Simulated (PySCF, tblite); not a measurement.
**C6H13AsSi: geometry, infrared bands and NMR shifts**

What infrared bands and NMR shifts should C6H13AsSi (`C=C[Si@](C)([AsH2])C(=C)C`) show?

Computed with tblite 0.8.0 and PySCF 2.14.0, with density-fitted response routines of our own, on a single molecule in the gas phase. Atoms count from 0, in the outputs and in this text.

### 1 The molecule as given

21 atoms, charge 0, multiplicity 1; geometry from: force field or distance geometry start.

Bonds of the start (Å): C0–C1 1.33, C1–Si2 1.88, Si2–C3 1.88, Si2–As4 2.28, Si2–C5 1.81, C5–C6 1.33, C5–C7 1.51, C0–H8 1.09, C0–H9 1.10, C1–H10 1.10, C3–H11 1.10, C3–H12 1.11, C3–H13 1.12, As4–H14 1.55, As4–H15 1.54, C6–H16 1.08, C6–H17 1.08, C7–H18 1.10, C7–H19 1.11, C7–H20 1.11.

### 2 Geometry optimisation with GFN2-xTB

The job: settings as JSON, then the geometry in Å.

```
{"job": {"kind": "relax", "xc": "GFN2-xTB", "basis": "xTB"}, "charge": 0, "multiplicity": 1}
C     -2.088500     1.839800    -0.135800
C     -1.928400     0.531300    -0.341000
Si    -0.395400    -0.349200     0.298800
C     -0.803300    -2.175400     0.125000
As    -0.184600     0.149600     2.515400
C      1.065300    -0.040100    -0.727800
C      1.205000    -0.400500    -2.001200
C      2.238600     0.677500    -0.107900
H     -1.339500     2.425500     0.401200
H     -2.993300     2.356900    -0.497900
H     -2.709800    -0.026100    -0.876800
H     -0.167200    -2.809100     0.767500
H     -1.887800    -2.276200     0.359700
H     -0.643400    -2.411300    -0.955500
H     -0.554900     1.594600     2.926400
H      1.018000    -0.473000     3.243800
H      0.387900    -0.919700    -2.480700
H      2.109100    -0.200500    -2.562600
H      1.967100     1.712600     0.158700
H      2.628900     0.072900     0.738200
H      3.067500     0.737300    -0.848100
```

Run with:

```sh
OMP_NUM_THREADS=1 python probes_run.py task.json out
```

This one command runs all jobs of the session in turn.

The log of the run:

```text
step      E/eV     max force
  0    -637.32811    3.008
  1    -637.64848    2.738
  2    -638.07137    2.082
  3    -638.37578    2.327
  4    -638.59877    1.573
  5    -638.70751    0.807
  6    -638.75195    0.583
  7    -638.78911    0.634
  8    -638.81161    0.393
  9    -638.82378    0.311
 10    -638.83202    0.304
 11    -638.84316    0.435
 12    -638.85568    0.341
 13    -638.86579    0.270
 14    -638.87422    0.303
 15    -638.88413    0.393
 16    -638.89538    0.419
 17    -638.90373    0.334
 18    -638.90866    0.167
 19    -638.91225    0.229
 20    -638.91532    0.210
 21    -638.91783    0.150
 22    -638.91977    0.108
 23    -638.92161    0.145
 24    -638.92400    0.185
 25    -638.92722    0.221
 26    -638.93110    0.239
 27    -638.93546    0.172
 28    -638.94002    0.231
 29    -638.94408    0.196
 30    -638.94717    0.181
 31    -638.94938    0.139
 32    -638.95103    0.142
 33    -638.95255    0.131
 34    -638.95412    0.097
 35    -638.95584    0.105
 36    -638.95763    0.139
 37    -638.95914    0.141
 38    -638.96022    0.076
 39    -638.96108    0.065
 40    -638.96190    0.091
 41    -638.96266    0.111
 42    -638.96323    0.074
 43    -638.96365    0.045
 44    -638.96405    0.045
 45    -638.96454    0.082
 46    -638.96516    0.084
 47    -638.96592    0.075
 48    -638.96686    0.071
 49    -638.96792    0.085
 50    -638.96883    0.098
 51    -638.96940    0.057
 52    -638.96978    0.054
 53    -638.97024    0.068
 54    -638.97096    0.105
 55    -638.97188    0.118
 56    -638.97279    0.078
 57    -638.97358    0.055
 58    -638.97436    0.074
 59    -638.97526    0.107
 60    -638.97620    0.087
 61    -638.97690    0.070
 62    -638.97758    0.061
 63    -638.97830    0.090
 64    -638.97956    0.097
 65    -638.98029    0.062
 66    -638.98093    0.054
 67    -638.98137    0.061
 68    -638.98190    0.074
 69    -638.98239    0.067
 70    -638.98279    0.056
 71    -638.98308    0.055
 72    -638.98336    0.055
 73    -638.98369    0.040
 74    -638.98401    0.050
 75    -638.98434    0.052
 76    -638.98469    0.049
 77    -638.98507    0.044
 78    -638.98545    0.044
 79    -638.98582    0.058
 80    -638.98628    0.060
 81    -638.98690    0.069
 82    -638.98774    0.074
 83    -638.98858    0.073
 84    -638.98927    0.055
 85    -638.99000    0.061
 86    -638.99090    0.070
 87    -638.99178    0.093
 88    -638.99267    0.086
 89    -638.99334    0.061
 90    -638.99405    0.057
 91    -638.99453    0.074
 92    -638.99515    0.079
 93    -638.99561    0.054
 94    -638.99591    0.039
 95    -638.99619    0.048
 96    -638.99650    0.068
 97    -638.99701    0.074
 98    -638.99733    0.050
 99    -638.99766    0.037
100    -638.99794    0.048
101    -638.99833    0.076
102    -638.99880    0.080
103    -638.99936    0.062
104    -638.99985    0.057
105    -639.00035    0.059
106    -639.00079    0.074
107    -639.00167    0.084
108    -639.00278    0.083
109    -639.00406    0.080
110    -639.00477    0.161
111    -639.00569    0.105
112    -639.00669    0.055
113    -639.00754    0.058
114    -639.00871    0.114
115    -639.00923    0.053
116    -639.00962    0.048
117    -639.00995    0.050
118    -639.01018    0.040
119    -639.01035    0.026
120    -639.01046    0.022
121    -639.01053    0.017
122    -639.01062    0.018
123    -639.01074    0.024
124    -639.01092    0.035
125    -639.01121    0.040
126    -639.01159    0.041
127    -639.01197    0.051
128    -639.01229    0.032
129    -639.01254    0.041
130    -639.01270    0.036
131    -639.01290    0.030
132    -639.01315    0.033
133    -639.01344    0.041
134    -639.01377    0.043
135    -639.01410    0.037
136    -639.01437    0.026
137    -639.01458    0.022
138    -639.01474    0.030
139    -639.01488    0.030
140    -639.01501    0.026
141    -639.01515    0.027
142    -639.01532    0.034
143    -639.01550    0.031
144    -639.01565    0.026
145    -639.01574    0.019
146    -639.01580    0.016
147    -639.01587    0.018
148    -639.01595    0.021
149    -639.01606    0.021
150    -639.01617    0.022
151    -639.01629    0.022
152    -639.01641    0.024
153    -639.01651    0.026
154    -639.01660    0.018
155    -639.01670    0.024
156    -639.01682    0.023
157    -639.01695    0.024
158    -639.01708    0.026
159    -639.01727    0.035
160    -639.01747    0.033
161    -639.01766    0.030
162    -639.01781    0.024
163    -639.01793    0.025
164    -639.01806    0.032
165    -639.01820    0.032
166    -639.01831    0.046
167    -639.01842    0.029
168    -639.01848    0.021
169    -639.01852    0.014
170    -639.01857    0.012
171    -639.01860    0.010
```

Relaxation path: (not every step is listed)

```csv
step,energy from step 0 (eV),largest force (eV/Å)
0,0.0000,3.0083
1,-0.3204,2.7383
2,-0.7433,2.0819
3,-1.0477,2.3265
4,-1.2707,1.5731
5,-1.3794,0.8073
6,-1.4238,0.5831
7,-1.4610,0.6338
8,-1.4835,0.3925
23,-1.5935,0.1452
38,-1.6321,0.0760
53,-1.6421,0.0680
68,-1.6538,0.0743
83,-1.6605,0.0734
98,-1.6692,0.0498
113,-1.6794,0.0578
128,-1.6842,0.0324
143,-1.6874,0.0314
158,-1.6890,0.0263
166,-1.6902,0.0463
167,-1.6903,0.0294
168,-1.6904,0.0209
169,-1.6904,0.0145
170,-1.6905,0.0118
171,-1.6905,0.0098
```

Close pairs (by a distance rule), those that changed most:

```csv
bond,before (Å),after (Å),change (Å)
Si2–C5,1.812,1.913,+0.101
Si2–As4,2.282,2.352,+0.071
As4–H14,1.547,1.500,-0.048
As4–H15,1.538,1.499,-0.039
Si2–C3,1.879,1.914,+0.035
C3–H13,1.117,1.084,-0.033
C3–H12,1.114,1.087,-0.027
C7–H20,1.113,1.088,-0.025
```

The final coordinates are the input of the step that follows.

### 3 Vibrational analysis with GFN2-xTB

The job: settings as JSON, then the geometry in Å.

```
{"job": {"kind": "ir", "xc": "GFN2-xTB", "basis": "xTB"}, "charge": 0, "multiplicity": 1}
C     -2.495843     1.649904     0.127677
C     -1.742597     0.787343    -0.531940
Si    -0.414398    -0.288291     0.299139
C     -0.983988    -2.109251     0.148201
As    -0.299024     0.282495     2.578222
C      1.196830    -0.069750    -0.707790
C      1.346481    -0.604711    -1.911272
C      2.285759     0.742915    -0.080097
H     -2.378263     1.793047     1.196254
H     -3.260232     2.250260    -0.342245
H     -1.889225     0.674209    -1.598508
H     -0.220123    -2.790245     0.512670
H     -1.883958    -2.269724     0.736279
H     -1.207070    -2.379353    -0.877986
H      0.416553     1.567311     2.284420
H      1.022271    -0.403205     2.754790
H      0.572928    -1.193059    -2.374279
H      2.251205    -0.479630    -2.488979
H      1.928687     1.752700     0.127503
H      2.583689     0.296872     0.870596
H      3.161397     0.807104    -0.723127
```

The log of the run:

```text
mode    cm-1     km/mol
  1     -25.6      0.17
  2      44.5      0.02
  3      88.1      0.02
  4      99.3      1.29
  5     103.4      0.04
  6     117.8      1.24
  7     138.6      0.30
  8     143.2      3.81
  9     157.8      2.99
 10     161.6      1.06
 11     244.3      3.54
 12     315.9      4.87
 13     323.3      0.94
 14     386.0     17.99
 15     420.7     22.27
 16     493.3     31.14
 17     608.7     52.09
 18     630.0      3.26
 19     643.8     21.23
 20     668.5      4.44
 21     682.3     31.36
 22     740.6     80.41
 23     805.7     89.00
 24     811.7     87.26
 25     906.6     24.86
 26     913.0     12.99
 27     963.7      9.44
 28     992.2     16.25
 29    1006.7     14.92
 30    1010.9     30.87
 31    1016.1    121.09
 32    1036.2      0.39
 33    1206.9      0.98
 34    1253.3      2.52
 35    1359.0      8.58
 36    1393.2      2.82
 37    1409.0      3.53
 38    1422.2      0.31
 39    1478.1      9.84
 40    1481.5      4.41
 41    1483.2      0.77
 42    1487.4      0.59
 43    1666.2      9.43
 44    1681.1      6.35
 45    1923.5    758.07
 46    1925.4    507.87
 47    2972.4     31.27
 48    2989.3     29.50
 49    3009.2     47.13
 50    3021.2     33.62
 51    3023.6     34.02
 52    3030.8     22.61
 53    3033.4     42.14
 54    3051.7     34.06
 55    3058.7     67.56
 56    3075.5     66.53
 57    3114.1     37.81
```

Which atoms move in the most intense modes:

```csv
cm⁻¹,km/mol,atoms
741,80.4,"Si2 41 %, C3 34 %"
806,89.0,"H13 43 %, H12 20 %, C3 16 %, H11 11 %"
812,87.3,"H11 35 %, H12 29 %, C3 15 %, Si2 11 %"
1016,121.1,"H14 30 %, H15 29 %, H10 20 %, H8 17 %"
1924,758.1,"H14 82 %, H15 16 %"
1925,507.9,"H15 83 %, H14 16 %"
3059,67.6,H17 90 %
3076,66.5,H9 88 %
```

### 4 Shielding tensors: PBE0/pcSseg-1

Settings changed since step 3:

```diff
@@ -1,2 +1,2 @@
-{"job": {"kind": "ir", "xc": "GFN2-xTB", "basis": "xTB"}, "charge": 0, "multiplicity": 1}
+{"job": {"kind": "nmr", "xc": "PBE0", "basis": "pcSseg-1"}, "charge": 0, "multiplicity": 1}
 C     -2.495843     1.649904     0.127677
```

Method: GIAO PBE0/pcSseg-1 NMR shielding, non-relativistic, gas phase.

The log of the run:

```text
coarse grid: 76960 points
cycle   1  E = -2760.7633515130  dE = -2.307e-01  |g| = 8.293e-01  |ddm| = 4.183e+00
cycle   2  E = -2760.7549323003  dE =  8.419e-03  |g| = 7.058e-01  |ddm| = 9.618e-01
cycle   3  E = -2760.8417270688  dE = -8.679e-02  |g| = 1.194e-01  |ddm| = 6.496e-01
cycle   4  E = -2760.8445471462  dE = -2.820e-03  |g| = 6.065e-02  |ddm| = 1.758e-01
cycle   5  E = -2760.8455232932  dE = -9.761e-04  |g| = 1.055e-02  |ddm| = 5.776e-02
cycle   6  E = -2760.8455525954  dE = -2.930e-05  |g| = 2.681e-03  |ddm| = 1.425e-02
cycle   7  E = -2760.8455543258  dE = -1.730e-06  |g| = 1.113e-03  |ddm| = 3.656e-03
final grid: 162088 points
cycle   8  E = -2760.8455710092  dE =  4.323e-07  |g| = 1.806e-03  |ddm| = 3.869e-03
cycle   9  E = -2760.8455692584  dE =  1.751e-06  |g| = 3.153e-03  |ddm| = 4.122e-03
cycle  10  E = -2760.8455718439  dE = -2.586e-06  |g| = 2.066e-04  |ddm| = 2.695e-03
cycle  11  E = -2760.8455718543  dE = -1.042e-08  |g| = 2.667e-05  |ddm| = 1.992e-04
cycle  12  E = -2760.8455718545  dE = -1.673e-10  |g| = 9.813e-06  |ddm| = 3.375e-05
converged SCF energy = -2760.8455718545

GIAO shielding tensors (ppm)
atom      isotropic    diamagn.    paramagn.     s11        s22        s33       span
  0 C       46.941     254.543    -207.602    -74.718     53.097    162.446    237.164
  1 C       37.367     263.128    -225.761    -78.908     26.836    164.174    243.082
  2 Si     344.814     883.380    -538.567    306.240    336.769    391.432     85.192
  3 C      184.689     254.436     -69.747    176.061    186.480    191.526     15.465
  4 As    2000.393    2881.521    -881.128   1868.981   1956.690   2175.508    306.527
  5 C       31.211     266.378    -235.167    -86.228      7.234    172.627    258.855
  6 C       56.539     254.193    -197.654    -57.843     77.004    150.456    208.299
  7 C      156.643     247.417     -90.775    142.052    150.835    177.040     34.988
  8 H       25.743      32.612      -6.869     22.500     23.174     31.555      9.055
  9 H       25.448      28.779      -3.332     22.815     24.309     29.220      6.405
 10 H       25.122      33.292      -8.170     22.684     24.636     28.046      5.362
 11 H       31.499      31.652      -0.153     27.275     29.194     38.029     10.753
 12 H       31.472      30.698       0.774     26.504     29.870     38.043     11.540
 13 H       31.068      32.262      -1.194     26.280     28.515     38.409     12.129
 14 H       29.892      32.104      -2.212     23.087     24.437     42.153     19.067
 15 H       30.150      31.567      -1.417     23.608     24.584     42.259     18.651
 16 H       26.162      33.859      -7.698     22.678     24.229     31.578      8.900
 17 H       25.516      31.423      -5.906     22.441     24.586     29.522      7.081
 18 H       29.624      30.955      -1.332     25.228     29.922     33.721      8.494
 19 H       29.492      31.001      -1.509     24.115     31.388     32.974      8.860
 20 H       29.839      30.175      -0.336     25.826     28.056     35.634      9.808
```

It took 2.6 min on 1 thread of Intel Xeon at 2.50GHz, shared host; peak memory 1 GiB.

Shifts follow as δ = σ(reference) − σ, with reference shieldings (ppm) from runs at the same level and on the same kind of geometry: ¹H TMS 31.72, ¹³C TMS 186.9, ²⁹Si TMS 349.2, ⁷⁵As AsH3 1989. The references are single molecules in the gas phase. Shifts against hydride references such as AlH4− lie on their own scale. Atoms listed in one row are averaged.

```csv
atoms,environment,σ (ppm),δ (ppm)
C5,fully substituted alkene carbon,31.2,155.7
C1,alkene CH,37.4,149.6
C0,terminal =CH2 carbon,46.9,140.0
C6,terminal =CH2 carbon,56.5,130.4
C7,allylic methyl carbon,156.6,30.3
C3,methyl carbon bonded to Si,184.7,2.2
H10,hydrogen on an alkene CH,25.12,6.59
H9,hydrogen on a terminal =CH2 carbon,25.45,6.27
H17,hydrogen on a terminal =CH2 carbon,25.52,6.20
H8,hydrogen on a terminal =CH2 carbon,25.74,5.97
H16,hydrogen on a terminal =CH2 carbon,26.16,5.56
"H18, H19, H20",hydrogen on an allylic methyl carbon,29.65,2.07
"H14, H15",hydrogen on an arsenic bonded to Si,30.02,1.70
"H11, H12, H13",hydrogen on a methyl carbon bonded to Si,31.35,0.37
Si2,"silicon bonded to 3 C, As",344.8,4.3
As4,"arsenic bonded to Si, 2 H",2000,-12
```

Charges from the same density, by scheme (e):

```csv
atoms,Mulliken,IAO,Hirshfeld,ESP fit
C0,-0.16,-0.28,-0.09,-0.33
C1,-0.49,-0.41,-0.14,-0.39
Si2,1.02,0.84,0.33,0.74
C3,-0.60,-0.71,-0.22,-0.61
As4,-0.39,-0.06,0.04,-0.31
C5,-0.61,-0.23,-0.08,-0.01
C6,-0.10,-0.31,-0.10,-0.54
C7,-0.19,-0.41,-0.12,-0.30
```

Mayer bond orders: C0–C1 1.99, C1–Si2 0.88, Si2–C3 0.99, Si2–As4 0.94, Si2–C5 0.78, C5–C6 2.00, C5–C7 1.05.

Orbitals, density, ELF and potential are computed afterwards from the orbital file.

Frontier orbitals at PBE0/pcSseg-1, with the share of their density that lies nearest to each atom:

```csv
orbital,energy (eV),lies on
HOMO,-7.31,"As4 28 %; C5, C6 about 18 % each; Si2 7 %"
LUMO,-0.41,"C0, C1 about 17 % each; C5, C6 about 13 % each; Si2 8 %"
```

ELF in a plane through or near 6 of the atoms.

Values, 10 rows by 14 columns:
```
0.00 0.00 0.00 0.00 0.00 0.00 0.00 0.00 0.00 0.00 0.00 0.00 0.00 0.00
0.00 0.00 0.00 0.00 0.00 0.00 0.00 0.00 0.00 0.00 0.00 0.00 0.00 0.00
0.00 0.00 0.00 0.00 0.08 0.67 0.04 0.00 0.00 0.00 0.01 0.00 0.00 0.00
0.00 0.00 0.14 0.72 0.47 1.00 0.81 0.00 0.05 0.44 0.84 0.12 0.00 0.00
0.00 0.00 0.76 1.00 0.82 0.48 0.09 0.09 0.51 0.71 0.24 0.41 0.03 0.00
0.00 0.00 0.00 0.03 0.13 0.80 0.65 0.23 0.56 0.28 0.71 0.27 0.02 0.00
0.00 0.00 0.13 0.99 0.96 0.27 0.33 0.02 0.49 0.56 0.22 0.06 0.00 0.00
0.00 0.00 0.00 0.15 0.16 0.99 0.99 0.00 0.00 0.01 0.00 0.00 0.00 0.00
0.00 0.00 0.00 0.00 0.00 0.09 0.02 0.00 0.00 0.00 0.00 0.00 0.00 0.00
0.00 0.00 0.00 0.00 0.00 0.00 0.00 0.00 0.00 0.00 0.00 0.00 0.00 0.00
```
The map spans 12.0 Å across and 10.5 Å up, centred on the molecule. Atoms in the plane (x, y in Å): C0 (2.7, 0.7), C1 (1.7, -0.2), C6 (-1.8, -1.3), H16 (-1.3, -2.2), H18 (-1.6, 1.9), H20 (-3.1, 1.0).

On the surface of density 0.002 e/bohr³ the electrostatic potential runs from -0.65 V near As4 to 0.72 V near H16.

### 5 What came out

| quantity | value |
| --- | --- |
| strongest single infrared mode (GFN2-xTB) | 1924 cm⁻¹, 758 km/mol |
| zero-point energy (GFN2-xTB) | 101.8 kcal/mol |
| ¹³C shifts against TMS (PBE0/pcSseg-1) | 155.7, 149.6, 140.0, 130.4, 30.3, 2.2 ppm |
| ¹H shifts against TMS (PBE0/pcSseg-1, means over atoms taken as alike) | 6.59, 6.27, 6.20, 5.97, 5.56, 2.07, 1.70, 0.37 ppm |
| ²⁹Si shifts against TMS (PBE0/pcSseg-1) | 4.3 ppm |
| ⁷⁵As shifts against AsH3 (PBE0/pcSseg-1) | -12 ppm |
| surface potential, least and greatest | -0.65 V and 0.72 V |

**Reading.** Over 171 steps the energy fell by 1.690 eV; of the close pairs, Si2–C5 changed most, 1.812 to 1.913 Å. The lowest mode is imaginary (26i cm⁻¹), so the xTB geometry is not a minimum. GFN2-xTB is a fitted tight-binding method: band positions and strengths are rough. Its intensities can rank the bands wrongly. The most deshielded hydrogen is H10 (hydrogen on an alkene CH), at 6.59 ppm: olefinic region. At PBE0/pcSseg-1: The widest tensor belongs to As4: span 307 ppm, with a paramagnetic part of -881 ppm. At PBE0/pcSseg-1, counted by nearest atom on the grid, the HOMO lies on As4 28 %; C5, C6 about 18 % each, the LUMO on C0, C1 about 17 % each; C5, C6 about 13 % each. Spin-orbit coupling is left out, which matters for shieldings and couplings at and beside the heavy atoms.
